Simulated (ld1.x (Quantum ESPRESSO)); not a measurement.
# A TM potential for beryllium, from input to tests

Aim: build the potential from the settings below, then test how well it stands in for the atom: other configurations, scattering, ghost states and the plane-wave cutoff that it needs.

The numbers are computed with ld1.x (Quantum ESPRESSO) 7.5 (PBEsol, scalar-relativistic, spin-unpolarised reference atom).

### 1 Settings

Typed settings, in words:

* element: beryllium (Be, Z = 4)
* type: norm-conserving Troullier–Martins (Kleinman–Bylander form)
* frozen core: none
* valence charge: 4
* reference configuration: 1s2 2s2 2p0
* partial waves: 1s (bound): rc 0.45 bohr; 2p (bound, empty): rc 2.60 bohr; 3d channel at 0.4 Ry: rc 2.50 bohr
* occupied shells without a wave: 2s
* local potential: the d channel
* core correction: not asked for

### 2 Generation

Contents of Be.in:

```
 &input
   title='Be', zed=4., rel=1, dft='PBESOL', iswitch=3,
   config='[He] 2s2 2p0 3d-2',
   nld=3, rlderiv=2.85, eminld=-10.0, emaxld=5.0, deld=0.04
 /
 &inputp
   pseudotype=2, tm=.true., lloc=2,
   nlcc=.false.,
   file_pseudopw='Be.UPF', file_wfcaegen='ae.wfc', file_wfcncgen='nc.wfc', file_beta='beta', file_chi='chi'
 /
3
1S  1  0   2.00   0.00  0.45  0.45  0.0
2P  2  1   0.00   0.00  2.60  2.60  0.0
3D  3  2  -2.00   0.40  2.50  2.50  0.0
 &test
   configts(1)='1s2 2s2 2p0'
 /
```

On the command line:

```console
$ ld1.x < Be.in > Be.out
```

The output, Be.out (without the banner and most projector matrices):

```text
     Program LD1 v.7.5
     --------------------------- All-electron run ----------------------------

     Be
     scalar relativistic calculation

     atomic number is  4.00
     dft =PBESOL   lsd =0 sic =0 latt =0  beta=0.20 tr2=1.0E-14
     Exchange-correlation= PBESOL
                           (   1   4  10   8   0   0   0)
     mesh =1041 r(mesh) = 100.85720 a.u. xmin = -7.00 dx = 0.01250
     1 Ry =  13.60569312 eV, c = 137.03599908

     n l     nl                  e(Ry)          e(Ha)          e(eV)
     1 0     1S 1( 2.00)        -7.7507        -3.8754      -105.4541
     2 0     2S 1( 2.00)        -0.4074        -0.2037        -5.5432
     2 1     2P 1( 0.00)        -0.1447        -0.0723        -1.9683

     final scf error:  1.3E-15 reached in  21 iterations

     Etot =     -29.070470 Ry,     -14.535235 Ha,    -395.523897 eV

     Ekin =      28.910303 Ry,      14.455152 Ha,     393.344715 eV
     Encl =     -67.039560 Ry,     -33.519780 Ha,    -912.119683 eV
     Eh   =      14.283620 Ry,       7.141810 Ha,     194.338551 eV
     Exc  =      -5.224833 Ry,      -2.612417 Ha,     -71.087479 eV

     normalization and overlap integrals

     s(1S/1S) =  1.000000  <r> =   0.4221  <r2> =    0.2430  r(max) =   0.2661
     s(2S/2S) =  1.000000  <r> =   2.6150  <r2> =    8.2082  r(max) =   2.0415
     s(2P/2P) =  1.000000  <r> =   3.2244  <r2> =   13.2688  r(max) =   2.3134

     ------------------------ End of All-electron run ------------------------

     --------------------- Generating NC pseudopotential ---------------------

      Generating local pot.: lloc=2, matching radius rcloc =   2.5000

      Wfc   1S  rcut= 0.456  Using Troullier-Martins method

      Wfc   2P  rcut= 2.621  Using Troullier-Martins method

       Warning: n=1, l=0 expected 0 nodes, found 1
       Setting wfc to zero for this iteration
       (This warning will only be printed once per wavefunction)

     ------------------- End of pseudopotential generation -------------------

     [... the all-electron block is printed once more ...]


     Computing logarithmic derivative in   2.84333
     Computing logarithmic derivative in   2.84333
     Computing the partial wave expansion
     R is outside the sphere for l=    0 j= 0.00
     R is outside the sphere for l=    1 j= 0.00
       no projector for channel:   2

     ---------------------- Testing the pseudopotential ----------------------

     Be
     scalar relativistic calculation

     atomic number is  4.00   valence charge is  4.00
     dft =PBESOL   lsd =0 sic =0 latt =0  beta=0.20 tr2=1.0E-14
     mesh =1041 r(mesh) = 100.85720 xmin = -7.00 dx = 0.01250

     n l     nl             e AE (Ry)        e PS (Ry)    De AE-PS (Ry)
     1 0     1S   1( 2.00)       -7.75073       -7.75097        0.00024
     2 0     2S   1( 2.00)       -0.40742       -0.38057       -0.02685  !
     2 1     2P   1( 0.00)       -0.14467       -0.14467        0.00000

     eps = 4.4E-15  iter = 14

     Etot =     -29.070470 Ry,     -14.535235 Ha,    -395.523897 eV
     Etotps =   -28.658550 Ry,     -14.329275 Ha,    -389.919434 eV

     Ekin =      26.457632 Ry,      13.228816 Ha,     359.974424 eV
     Encl =     -28.777672 Ry,     -14.388836 Ha,    -391.540168 eV
     Ehrt =      13.891494 Ry,       6.945747 Ha,     189.003398 eV
     Ecxc =      -5.104717 Ry,      -2.552358 Ha,     -69.453209 eV
     Epseu=     -35.125287 Ry,     -17.562644 Ha,    -477.903880 eV

     ---------------------- End of pseudopotential test ----------------------
```

Run time: 0.7 s. Hardware: 1 thread, shared host. This counts the later configuration tests of the new file too.

All-electron and pseudo partial waves u(r) = r·R(r), from the program's wave files:

```csv
r (bohr),2p AE,2p PS
0.130,0.0198,0.0085
0.260,0.0633,0.0333
0.390,0.1160,0.0725
0.520,0.1707,0.1229
0.650,0.2236,0.1805
0.780,0.2728,0.2410
0.910,0.3176,0.3002
1.040,0.3579,0.3544
1.170,0.3942,0.4013
1.300,0.4264,0.4396
1.430,0.4538,0.4692
1.560,0.4767,0.4911
1.690,0.4951,0.5066
1.820,0.5095,0.5173
1.950,0.5200,0.5245
2.080,0.5270,0.5291
2.210,0.5309,0.5315
2.340,0.5319,0.5320
2.470,0.5303,0.5303
2.600,0.5265,0.5265
2.730,0.5208,0.5208
2.860,0.5134,0.5134
2.990,0.5044,0.5044
3.120,0.4943,0.4943
3.250,0.4832,0.4832
3.380,0.4712,0.4712
```

### 3 Transferability test

Contents of Be.test.in:

```
 &input
   title='Be', zed=4., rel=1, dft='PBESOL', iswitch=2,
   config='[He] 2s2 2p0 3d-2'
 /
 &test
   file_pseudo='Be.UPF', nconf=8,
   configts(1)='1s2 2s2 2p0',
   configts(2)='1s2 2s1 2p0',
   configts(3)='1s2 2s0 2p0',
   configts(4)='1s2 2s1.5 2p0',
   configts(5)='1s2 2s1 2p1',
   configts(6)='1s2 2s0 2p1',
   configts(7)='1s1 2s2 2p0',
   configts(8)='1s2 2s0 2p2'
 /
```

On the command line:

```console
$ ld1.x < Be.test.in > Be.test.out
```

Be.test.out, the pseudopotential blocks, each with the warnings that came before it:

```text
     Warning: n=1, l=0 expected 0 nodes, found 1
     ---------------------- Testing the pseudopotential ----------------------

     Be
     scalar relativistic calculation

     atomic number is  4.00   valence charge is  4.00
     dft =PBESOL   lsd =0 sic =0 latt =0  beta=0.20 tr2=1.0E-14
     mesh =1041 r(mesh) = 100.85720 xmin = -7.00 dx = 0.01250

     n l     nl             e AE (Ry)        e PS (Ry)    De AE-PS (Ry)
     1 0     1S   1( 2.00)       -7.75073       -7.75097        0.00024
     2 0     2S   1( 2.00)       -0.40742       -0.38057       -0.02685  !
     2 1     2P   1( 0.00)       -0.14467       -0.14467        0.00000

     eps = 4.9E-15  iter = 14

     Etot =     -29.070470 Ry,     -14.535235 Ha,    -395.523897 eV
     Etotps =   -28.658550 Ry,     -14.329275 Ha,    -389.919433 eV

     Ekin =      26.457632 Ry,      13.228816 Ha,     359.974425 eV
     Encl =     -28.777672 Ry,     -14.388836 Ha,    -391.540168 eV
     Ehrt =      13.891494 Ry,       6.945747 Ha,     189.003398 eV
     Ecxc =      -5.104717 Ry,      -2.552358 Ha,     -69.453209 eV
     Epseu=     -35.125287 Ry,     -17.562644 Ha,    -477.903880 eV

     ---------------------- End of pseudopotential test ----------------------

     ---------------------- Testing the pseudopotential ----------------------

     Be
     [...]
     n l     nl             e AE (Ry)        e PS (Ry)    De AE-PS (Ry)
     1 0     1S   1( 2.00)       -8.59722       -8.55471       -0.04251  !
     2 0     2S   1( 1.00)       -0.99787       -0.94663       -0.05125  !
     2 1     2P   1( 0.00)       -0.70944       -0.69433       -0.01511  !

     eps = 3.0E-15  iter = 12

     Etot =     -28.375343 Ry,     -14.187671 Ha,    -386.066204 eV
     Etotps =   -28.001914 Ry,     -14.000957 Ha,    -380.985447 eV
     dEtot_ae =       0.695128 Ry
     dEtot_ps =       0.656636 Ry,   Delta E=       0.038492 Ry

     [...]
     ---------------------- End of pseudopotential test ----------------------

     ---------------------- Testing the pseudopotential ----------------------

     Be
     [...]
     n l     nl             e AE (Ry)        e PS (Ry)    De AE-PS (Ry)
     1 0     1S   1( 2.00)       -9.65710       -9.54794       -0.10916  !
     2 0     2S   1( 0.00)       -1.52086       -1.42499       -0.09587  !
     2 1     2P   1( 0.00)       -1.25823       -1.20907       -0.04915  !

     eps = 3.5E-15  iter =  5

     Etot =     -27.072517 Ry,     -13.536259 Ha,    -368.340363 eV
     Etotps =   -26.767252 Ry,     -13.383626 Ha,    -364.187019 eV
     dEtot_ae =       1.997953 Ry
     dEtot_ps =       1.891298 Ry,   Delta E=       0.106655 Ry

     [...]
     ---------------------- End of pseudopotential test ----------------------

     ---------------------- Testing the pseudopotential ----------------------

     Be
     [...]
     n l     nl             e AE (Ry)        e PS (Ry)    De AE-PS (Ry)
     1 0     1S   1( 2.00)       -8.14391       -8.12513       -0.01878  !
     2 0     2S   1( 1.50)       -0.69132       -0.65310       -0.03822  !
     2 1     2P   1( 0.00)       -0.41076       -0.40441       -0.00635  !

     eps = 2.6E-15  iter = 19

     Etot =     -28.796960 Ry,     -14.398480 Ha,    -391.802605 eV
     Etotps =   -28.401247 Ry,     -14.200623 Ha,    -386.418646 eV
     dEtot_ae =       0.273510 Ry
     dEtot_ps =       0.257303 Ry,   Delta E=       0.016207 Ry

     [...]
     ---------------------- End of pseudopotential test ----------------------

     ---------------------- Testing the pseudopotential ----------------------

     Be
     [...]
     n l     nl             e AE (Ry)        e PS (Ry)    De AE-PS (Ry)
     1 0     1S   1( 2.00)       -7.85583       -7.82586       -0.02997  !
     2 0     2S   1( 1.00)       -0.44872       -0.41285       -0.03587  !
     2 1     2P   1( 1.00)       -0.18343       -0.17608       -0.00735  !

     eps = 3.4E-15  iter = 12

     Etot =     -28.806316 Ry,     -14.403158 Ha,    -391.929901 eV
     Etotps =   -28.422125 Ry,     -14.211063 Ha,    -386.702714 eV
     dEtot_ae =       0.264154 Ry
     dEtot_ps =       0.236425 Ry,   Delta E=       0.027729 Ry

     [...]
     ---------------------- End of pseudopotential test ----------------------

     ---------------------- Testing the pseudopotential ----------------------

     Be
     [...]
     n l     nl             e AE (Ry)        e PS (Ry)    De AE-PS (Ry)
     1 0     1S   1( 2.00)       -8.63860       -8.56624       -0.07236  !
     2 0     2S   1( 0.00)       -1.00310       -0.94408       -0.05902  !
     2 1     2P   1( 1.00)       -0.71740       -0.69451       -0.02289  !

     eps = 1.3E-15  iter =  9

     Etot =     -28.088202 Ry,     -14.044101 Ha,    -382.159458 eV
     Etotps =   -27.750870 Ry,     -13.875435 Ha,    -377.569825 eV
     dEtot_ae =       0.982268 Ry
     dEtot_ps =       0.907679 Ry,   Delta E=       0.074589 Ry

     [...]
     ---------------------- End of pseudopotential test ----------------------

     ---------------------- Testing the pseudopotential ----------------------

     Be
     [...]
     n l     nl             e AE (Ry)        e PS (Ry)    De AE-PS (Ry)
     1 0     1S   1( 1.00)      -11.04260      -11.13032        0.08771  !
     2 0     2S   1( 2.00)       -1.31584       -1.23475       -0.08109  !
     2 1     2P   1( 0.00)       -1.02508       -1.00093       -0.02415  !

     eps = 7.1E-15  iter = 13

     Etot =     -19.709055 Ry,      -9.854528 Ha,    -268.155354 eV
     Etotps =   -19.248493 Ry,      -9.624246 Ha,    -261.889087 eV
     dEtot_ae =       9.361415 Ry
     dEtot_ps =       9.410057 Ry,   Delta E=      -0.048642 Ry

     [...]
     ---------------------- End of pseudopotential test ----------------------

     ---------------------- Testing the pseudopotential ----------------------

     Be
     [...]
     n l     nl             e AE (Ry)        e PS (Ry)    De AE-PS (Ry)
     1 0     1S   1( 2.00)       -7.94643       -7.89003       -0.05639  !
     2 0     2S   1( 0.00)       -0.48015       -0.43779       -0.04236  !
     2 1     2P   1( 2.00)       -0.21388       -0.20123       -0.01265  !

     eps = 8.7E-15  iter =  9

     Etot =     -28.540426 Ry,     -14.270213 Ha,    -388.312281 eV
     Etotps =   -28.185370 Ry,     -14.092685 Ha,    -383.481500 eV
     dEtot_ae =       0.530044 Ry
     dEtot_ps =       0.473179 Ry,   Delta E=       0.056865 Ry

     [...]
     ---------------------- End of pseudopotential test ----------------------
```

The tests as a table, with energies relative to 1s2 2s2 2p0.

```tsv
valence configuration	charge	ΔE all-electron (eV)	error AE − PS (meV)
1s2 2s1 2p0	+1	9.458	+524
1s2 2s0 2p0	+2	27.184	+1451
1s2 2s1.5 2p0	+0.5	3.721	+221
1s2 2s1 2p1	0	3.594	+377
1s2 2s0 2p1	+1	13.364	+1015
1s1 2s2 2p0	+1	127.369	-662
1s2 2s0 2p2	0	7.212	+774
```

### 4 Logarithmic derivatives

Taken from the files of the generation run. The phase is arctan(r·u′/u) with u = r·R, unwrapped, with energies in Ry. A pole is an energy at which the radial function vanishes at the test radius. The pseudo phase is shifted by a multiple of π to meet the all-electron one at the reference energy. Levels narrower than the energy grid can be missing from the poles. The last column is the largest difference on the grid between −1 and +1 Ry.

```tsv
channel	radius (bohr)	reference (Ry)	poles AE	poles PS	window around the reference with phases within 0.05 rad (Ry)	largest difference near zero (rad)
s	2.84	-7.75	-7.74, 0.41	-7.74, 0.52	below -0.8	0.151
p	2.84	-0.14	0.63, 4.68	0.64	below 1.7	0.005
d	2.84	0.40	2.79	2.80	below 4.7	0.000
```

Phases (rad) along the scan:

```csv
E (Ry),s AE,s PS,p AE,p PS
-10.00,1.456,1.456,1.458,1.458
-9.52,1.453,1.453,1.455,1.455
-9.04,1.450,1.450,1.452,1.452
-8.56,1.446,1.446,1.449,1.449
-8.08,1.442,1.442,1.445,1.445
-7.60,-1.703,-1.703,1.441,1.441
-7.12,-1.708,-1.708,1.436,1.436
-6.64,-1.714,-1.714,1.431,1.431
-6.16,-1.720,-1.720,1.426,1.426
-5.68,-1.727,-1.727,1.419,1.419
-5.20,-1.735,-1.735,1.412,1.412
-4.72,-1.744,-1.744,1.404,1.404
-4.24,-1.755,-1.755,1.394,1.394
-3.76,-1.769,-1.769,1.382,1.382
-3.28,-1.787,-1.787,1.367,1.367
-2.80,-1.811,-1.811,1.348,1.348
-2.32,-1.845,-1.844,1.322,1.322
-1.84,-1.899,-1.898,1.285,1.285
-1.36,-2.005,-2.001,1.223,1.223
-0.88,-2.327,-2.299,1.094,1.094
-0.40,-3.858,-3.707,0.620,0.620
0.08,-4.574,-4.525,-1.077,-1.076
0.56,-4.757,-4.723,-1.541,-1.538
1.04,-4.868,-4.830,-1.713,-1.704
1.52,-4.991,-4.929,-1.883,-1.857
2.00,-5.217,-5.075,-2.271,-2.150
2.48,-5.957,-5.420,-3.631,-3.185
2.96,-7.173,-6.530,-4.343,-4.196
3.44,-7.549,-7.356,-4.537,-4.467
3.92,-7.687,-7.599,-4.628,-4.579
4.40,-7.761,-7.705,-4.685,-4.643
4.88,-7.809,-7.767,-4.730,-4.688
```

### 5 Plane-wave convergence, by spherical Bessel functions

This step uses the generator's waves and projectors in a separate script. Basis: spherical Bessel functions vanishing at 20 bohr, q² up to the cutoff; potential fixed at the reference.

All-electron valence levels (Ry): 1s -7.7507, 2s -0.4074, 2p -0.1447. The lowest levels of each channel (Ry) by cutoff; the last column sums, over occupied levels, occupation times the distance from the level at 400 Ry. A positive value at high cutoff is not a bound level.

```csv
cutoff (Ry),s #1,s #2,p #1,d #1,f #1,Σ f·Δε (mRy)
8,-2.1088,-0.1230,-0.1358,0.0660,0.1139,11792.1
25,-3.6068,-0.2391,-0.1446,0.0660,0.1139,8564.1
50,-5.3108,-0.3153,-0.1447,0.0660,0.1139,5003.6
100,-6.7788,-0.3589,-0.1447,0.0660,0.1139,1980.4
180,-7.5407,-0.3763,-0.1447,0.0660,0.1139,421.9
400,-7.7474,-0.3805,-0.1447,0.0660,0.1139,0.0
```

The sum stays within 10 mRy only somewhere over 300 Ry and within 1 mRy only somewhere over 300 Ry. The sum leaves out empty levels, which can need more. Ghost test: no level below the all-electron spectrum of its channel (s, p, d, f tested).

### 6 Summary of results

| quantity | value |
| --- | --- |
| cutoffs for 10 and 1 mRy, occupied levels | over 300 Ry and over 300 Ry |
| bound ghosts | none found |
| largest miss of a reference level | 365 meV (2s) |
| largest test error (AE − PS) | +1451 meV, for 1s2 2s0 2p0 |
| largest phase difference near zero energy, channels read | 0.151 rad |

Already in the reference configuration the 2s level is off by 365 meV; it has no partial wave or projector of its own. By total energies transferability is poor: the largest error is 1451 meV on 27.2 eV, for 1s2 2s0 2p0. The potential is very hard: the looser tolerance needs over 300 Ry. The slowest occupied level is 1s: taken alone it needs over 300 Ry to come within 1 mRy, against 260 Ry for 2s. No bound ghost shows below the valence levels. Of the channels read, s scatters worst near zero energy, by up to 0.15 rad. These are tests on the free atom; a crystal test is still owed.
